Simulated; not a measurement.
Task: energies of removing a hydrogen of CH3BrClFSi, SMILES C[Si](F)(Cl)Br, with the program's Python interface. Give the script and its output. Use (for the species named): r2SCAN, def2-SVP basis, multiplicity 1.

```yaml
atoms:
  - { symbol: C, position_ang: [-0.7364, -0.3228, 0.6071] }
  - { symbol: Si, position_ang: [0.6735, 0.1246, -0.4471] }
  - { symbol: F, position_ang: [1.9229, -0.6552, 0.1039] }
  - { symbol: Cl, position_ang: [0.4051, -0.4328, -2.3852] }
  - { symbol: Br, position_ang: [1.0651, 2.2964, -0.3970] }
  - { symbol: H, position_ang: [-0.9950, -1.3362, 0.5821] }
  - { symbol: H, position_ang: [-0.5968, 0.0145, 1.6422] }
  - { symbol: H, position_ang: [-1.6462, 0.2544, 0.2380] }
```

`bde_ch3brclfsi.py`
```python
"""Cost of removing each kind of hydrogen from CH3BrClFSi, fragments frozen."""

import dft as az

BASIS_SET = "def2-SVP"
FUNCTIONAL = "r2scan"


def energy(molecule, charge=0, unpaired=0):
    calc = molecule.calculation().basis(gaussian=BASIS_SET).functional(FUNCTIONAL)
    if charge:
        calc = calc.charge(charge)
    if unpaired:
        calc = calc.spin("collinear", total=unpaired)
    return calc.run(threads=1).report["free_energy_ev"]

GEOMETRY = """
C    -0.73640   -0.32280    0.60710
Si    0.67350    0.12460   -0.44710
F     1.92290   -0.65520    0.10390
Cl    0.40510   -0.43280   -2.38520
Br    1.06510    2.29640   -0.39700
H    -0.99500   -1.33620    0.58210
H    -0.59680    0.01450    1.64220
H    -1.64620    0.25440    0.23800
"""

def without(molecule, index):
    rest = az.Crystal.molecule()
    for i, site in enumerate(molecule.cartesian_sites):
        if i != index:
            rest = rest.atom(site.symbol, site.position_ang)
    return rest


def main() -> None:
    geometry = az.Crystal.molecule()
    for line in GEOMETRY.strip().splitlines():
        symbol, *xyz = line.split()
        geometry = geometry.atom(symbol, [float(v) for v in xyz])

    whole = energy(geometry, 0)
    hydrogen = energy(az.Crystal.molecule().atom("H", (0, 0, 0)), 0, 1)
    print(f"E(molecule) = {whole:.5f} eV, E(H) = {hydrogen:.5f} eV")
    for index in [7]:
        radical = energy(without(geometry, index), 0, 1)
        print(f"H{index}: homolysis {96.485332 * (radical + hydrogen - whole):.1f} kJ/mol")
        anion = energy(without(geometry, index), -1)
        print(f"H{index}: loss of a proton {96.485332 * (anion - whole):.1f} kJ/mol")


if __name__ == "__main__":
    main()
```

`python bde_ch3brclfsi.py` gives:
```text
E(molecule) = -94232.91644 eV, E(H) = -13.58417 eV
H7: homolysis 458.7 kJ/mol
H7: loss of a proton 1658.0 kJ/mol
```

What to keep in mind:
- Total energies depend on the basis set; only differences at equal settings carry meaning.
- The geometry is a force-field or estimated start, not a minimum of this method, and the basis set is short of its limit. All parts are taken at fixed geometry, without zero-point energy.
- The spin-orbit lowering of heavy atoms is left out.
- Anions want diffuse functions, which this basis lacks.
- Run time: 28 s on 1 thread of Arm Neoverse V1, with other jobs on the host, peak memory 0.29 GiB.

(Lines on the test bed's own set-up are left out of the output.)
